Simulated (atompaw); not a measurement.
# Tantalum: generating and testing a PAW (atompaw) potential

Aim: build the potential from the settings below, then test how well it stands in for the atom: scattering, ghost states and the plane-wave cutoff that it needs.

The numbers are computed with atompaw 4.2.0.5 (LDA (PW92), scalar-relativistic, spin-unpolarised reference atom).

## (1) Starting point

The settings as typed:

* element: tantalum (Ta, Z = 73)
* type: PAW
* frozen core: [Kr] 4d10 4f14 5s2
* valence charge: 11
* reference configuration: 5p6 5d3 6s1.5 6p0 (charge +0.5)
* partial waves: 6s (bound): rc 2.70 bohr; 6s channel at 2.15 Ry: rc 2.70 bohr; 5p (bound): rc 1.50 bohr; 6p (bound, empty): rc 1.95 bohr; 5d (bound): rc 2.35 bohr; 5d channel at 0.75 Ry: rc 2.35 bohr
* local potential: vpsmatchnc scheme with l = 3 at 0 Ry, radius 2.50 bohr
* core correction: smooth core density matched at 2.40 bohr
* augmentation charge: besselshape compensation charge, radius 2.45 bohr; PAW radius 2.70 bohr; waves and projectors: custom rrkj vanderbiltortho

## (2) Generating the potential

File Ta.input:

```
Ta 73
LDA-PW scalarrelativistic loggrid 2001 logderivrange -5 5 251
6 6 5 4 0 0
6 0 1.5
6 1 0
5 2 3
0 0 0
c
c
c
c
c
v
c
c
c
v
v
c
c
v
c
2
2.70 2.45 2.50 2.40
y
2.15
n
n
y
0.75
n
custom rrkj vanderbiltortho besselshape
3 0 vpsmatchnc
2.70
2.70
1.50
1.95
2.35
2.35
PWSCFOUT
UPFDX 0.0125d0 UPFXMIN -7.d0 UPFZMESH 73.d0
END
```

Started as:

```
$ atompaw < Ta.input > Ta.log
```

What the program wrote to the file Ta (summary file):

```text
 Completed calculations for Ta (AE)

 Exchange-correlation type: LDA, Perdew-Wang correlation

 Radial integration grid is logarithmic 
 r0 =   9.3554737E-05 h =   6.8294958E-03   n =      2001 rmax =   8.0000000E+01

 Scalar relativistic calculation

 AEatom converged in  44 iterations
   nz     =  73.00
   delta  =       2.890628361821E-15

 All Electron Orbital energies:         
  n  l      occupancy      energy
  1  0      2.0000000E+00 -4.9477987E+03
  2  0      2.0000000E+00 -8.5038052E+02
  3  0      2.0000000E+00 -1.9496616E+02
  4  0      2.0000000E+00 -3.9904689E+01
  5  0      2.0000000E+00 -5.6360247E+00
  6  0      1.5000000E+00 -6.3690432E-01
  2  1      6.0000000E+00 -7.4552167E+02
  3  1      6.0000000E+00 -1.6378385E+02
  4  1      6.0000000E+00 -2.9671279E+01
  5  1      6.0000000E+00 -3.1646392E+00
  6  1      0.0000000E+00 -2.9549643E-01
  3  2      1.0000000E+01 -1.2734009E+02
  4  2      1.0000000E+01 -1.6573180E+01
  5  2      3.0000000E+00 -5.2462752E-01
  4  3      1.4000000E+01 -2.0886304E+00

 Total energy
   Total                    :   -31190.42717551777969

 ---
 Completed calculations for Ta (SC)

 Exchange-correlation type: LDA, Perdew-Wang correlation

 Radial integration grid is logarithmic 
 r0 =   9.3554737E-05 h =   6.8294958E-03   n =      2001 rmax =   8.0000000E+01

 Scalar relativistic calculation

 SCatom converged in   4 iterations
   nz     =  73.00
   delta  =       1.166931244982E-16

 Valence Electron Orbital energies:         
  n  l      occupancy      energy
   6  0      1.5000000E+00 -6.3690432E-01
   5  1      6.0000000E+00 -3.1646392E+00
   6  1      0.0000000E+00 -2.9549643E-01
   5  2      3.0000000E+00 -5.2462752E-01

 Total energy
   Total                    :   -31190.42717550999805
   Valence                  :     -672.09290869937354

 PAW parameters: 
       lmax =            2
         rc =    2.7035433544898066     
        irc =         1505
   rc_shape =    2.4570141497412199     
    rc_vloc =    2.5078758304909070     
    rc_core =    2.4071839451267358     
   Vloc: VPS match (norm-conservation) with l= 3;e=   0.0000E+00
   Projector type: RRKJ pseudization + Vanderbilt ortho.
   Bessel compensation charge shape zeroed at   2.4570E+00

 Number of basis functions     6
 No.   n  nodes  l      Energy         Cp coeff         Occ
  1    6    5    0   -0.6369043E+00  0.1677172E+02  0.1500000E+01
  2  999    6    0    0.2150000E+01  0.1235382E+00  0.0000000E+00
  3    5    3    1   -0.3164639E+01 -0.1515587E+01  0.6000000E+01
  4    6    4    1   -0.2954964E+00 -0.6795011E+01  0.0000000E+00
  5    5    2    2   -0.5246275E+00 -0.9871855E+01  0.3000000E+01
  6  999    3    2    0.7500000E+00  0.1276827E+00  0.0000000E+00

 Eigenvalues of overlap operator (in the basis of projectors):
    1        1.96890786E-02
    2        1.41580773E-01
    3        8.73682654E+00
    4        1.84624885E+01
    5        1.95023344E+01
    6        1.18407790E+02

 Orbital leakage outside PAW augmentation regions
   orb  is_core?  %out_of_sphere
   1 0    T           0.00
   2 0    T           0.00
   3 0    T           0.00
   4 0    T           0.00
   5 0    T           0.10
   6 0    F          63.01
   2 1    T           0.00
   3 1    T          -0.00
   4 1    T           0.00
   5 1    F           0.90
   6 1    F          87.44
   3 2    T           0.00
   4 2    T           0.00
   5 2    F          24.07
   4 3    T           0.05

 Summary of PAW energies
   Total valence energy     :   -672.09291002291582
   Smooth energy            :     -0.06680636718447
   One center               :   -672.02610365573139
   Smooth kinetic           :     35.89211414877413
   Vloc energy              :    -32.21405720148890
   Smooth exch-corr         :    -12.03604974133308
   One-center xc            :   -599.55084147646562

  Detected negative values for pseudo core + nhat
    which may cause trouble 
  Please try reducing rc_core and or adjusting compensation charge shape
```

Wall time 35 s (1 thread of Intel Xeon Platinum 8259CL at 2.50GHz, shared host).

All-electron and pseudo partial waves u(r) = r·R(r), from the program's wave files:

```csv
r (bohr),5p AE,5p PS
0.104,0.1941,0.0315
0.208,0.1536,0.1220
0.312,-0.4008,0.2598
0.415,-0.5070,0.4255
0.519,-0.2400,0.6024
0.623,0.1467,0.7687
0.727,0.4992,0.9075
0.831,0.7599,1.0073
0.935,0.9227,1.0630
1.038,1.0017,1.0763
1.142,1.0186,1.0538
1.246,0.9914,1.0048
1.350,0.9360,0.9390
1.454,0.8641,0.8642
1.558,0.7846,0.7846
1.662,0.7032,0.7032
1.765,0.6247,0.6247
1.869,0.5499,0.5499
1.973,0.4808,0.4808
2.077,0.4182,0.4182
2.181,0.3621,0.3621
2.285,0.3124,0.3124
2.388,0.2690,0.2690
2.492,0.2307,0.2307
2.596,0.1974,0.1974
2.700,0.1686,0.1686
```

## (3) Scattering by logarithmic derivatives

Taken from the files of the generation run. The phase is arctan(r·u′/u) with u = r·R, unwrapped, with energies in Ry. A pole is an energy at which the radial function vanishes at the test radius. The pseudo phase is shifted by a multiple of π to meet the all-electron one at the reference energy. Levels narrower than the energy grid can be missing from the poles. The last column is the largest difference on the grid between −1 and +1 Ry.

```tsv
channel	radius (bohr)	reference (Ry)	poles AE	poles PS	window around the reference with phases within 0.05 rad (Ry)	largest difference near zero (rad)
s	2.70	-0.64	1.80	1.80	below 4.4	0.001
p	2.70	-0.30	-3.08, 3.40	-3.08, 3.45	the whole range	0.002
d	2.70	-0.52	0.09	0.09	the whole range	0.000
```

Phases (rad) along the scan:

```csv
E (Ry),p AE,p PS,d AE,d PS
-5.00,1.378,1.378,1.397,1.397
-4.52,1.360,1.361,1.387,1.387
-4.04,1.331,1.331,1.374,1.374
-3.56,1.248,1.248,1.358,1.358
-3.08,-1.566,-1.566,1.338,1.338
-2.60,-1.759,-1.759,1.310,1.310
-2.12,-1.814,-1.814,1.267,1.267
-1.64,-1.866,-1.866,1.189,1.189
-1.16,-1.937,-1.937,0.986,0.986
-0.68,-2.053,-2.053,-0.234,-0.234
-0.20,-2.293,-2.293,-1.416,-1.416
0.28,-2.917,-2.916,-1.630,-1.630
0.76,-3.868,-3.866,-1.739,-1.739
1.24,-4.312,-4.310,-1.842,-1.842
1.72,-4.493,-4.491,-1.993,-1.992
2.20,-4.589,-4.587,-2.319,-2.317
2.68,-4.650,-4.647,-3.217,-3.207
3.16,-4.694,-4.691,-4.080,-4.074
3.64,-4.730,-4.726,-4.384,-4.381
4.12,-4.762,-4.756,-4.516,-4.514
4.60,-4.794,-4.786,-4.591,-4.589
```

## (4) Plane-wave convergence, by spherical Bessel functions

This step uses the generator's waves and projectors in a separate script. Basis: spherical Bessel functions vanishing at 20 bohr, q² up to the cutoff; potential fixed at the reference.

All-electron valence levels (Ry): 6s -0.6369, 5p -3.1646, 6p -0.2955, 5d -0.5246. The lowest levels of each channel (Ry) by cutoff; the last column sums, over occupied levels, occupation times the distance from the level at 400 Ry. A positive value at high cutoff is not a bound level.

```csv
cutoff (Ry),s #1,s #2,p #1,p #2,d #1,f #1,Σ f·Δε (mRy)
8,-10.5841,-0.6367,-2.8212,-0.2319,-0.4367,0.0294,2324.7
15,-15.6423,-0.6369,-3.0906,-0.2641,-0.5196,0.0294,459.4
25,-16.4502,-0.6369,-3.1540,-0.2902,-0.5243,0.0293,64.5
35,-16.5777,-0.6369,-3.1640,-0.2953,-0.5246,0.0293,3.9
40,-16.5927,-0.6369,-3.1643,-0.2954,-0.5246,0.0293,2.1
55,-16.6077,-0.6369,-3.1644,-0.2955,-0.5246,0.0293,1.3
60,-16.6094,-0.6369,-3.1644,-0.2955,-0.5246,0.0293,0.9
80,-16.6103,-0.6369,-3.1646,-0.2955,-0.5246,0.0293,0.3
400,-16.6105,-0.6369,-3.1646,-0.2955,-0.5246,0.0293,0.0
```

The sum stays within 10 mRy from 35 Ry and within 1 mRy from 60 Ry. The sum leaves out empty levels, which can need more. Ghost test: ghost state, bound below the all-electron valence or empty levels of the same l: s at -226.0 eV.

## (5) Results

```
                                                quantity                              value
               cutoffs for 10 and 1 mRy, occupied levels                    35 Ry and 60 Ry
                                            bound ghosts                    s at -226.00 eV
largest phase difference near zero energy, channels read                          0.002 rad
         lowest eigenvalue of the overlap (Bessel basis)                          0.075 (p)
        share of valence orbitals outside the PAW sphere  6s 63 %, 5p 1 %, 6p 87 %, 5d 24 %
                                                UPF file                        not written
```

A bound ghost (s) makes it unfit for use: electrons can fall into a state that the atom doesn't have. The potential is soft on the atom at that tolerance: the looser tolerance needs 35 Ry. The slowest occupied level is 5p: taken alone it needs 35 Ry to come within 1 mRy, against 18 Ry for 5d. Near zero energy the phases of the channels with partial waves agree within 0.002 rad. The pseudo core plus compensation charge is negative at some radii, so no UPF file was written. These are tests on the free atom; a crystal test is still owed.
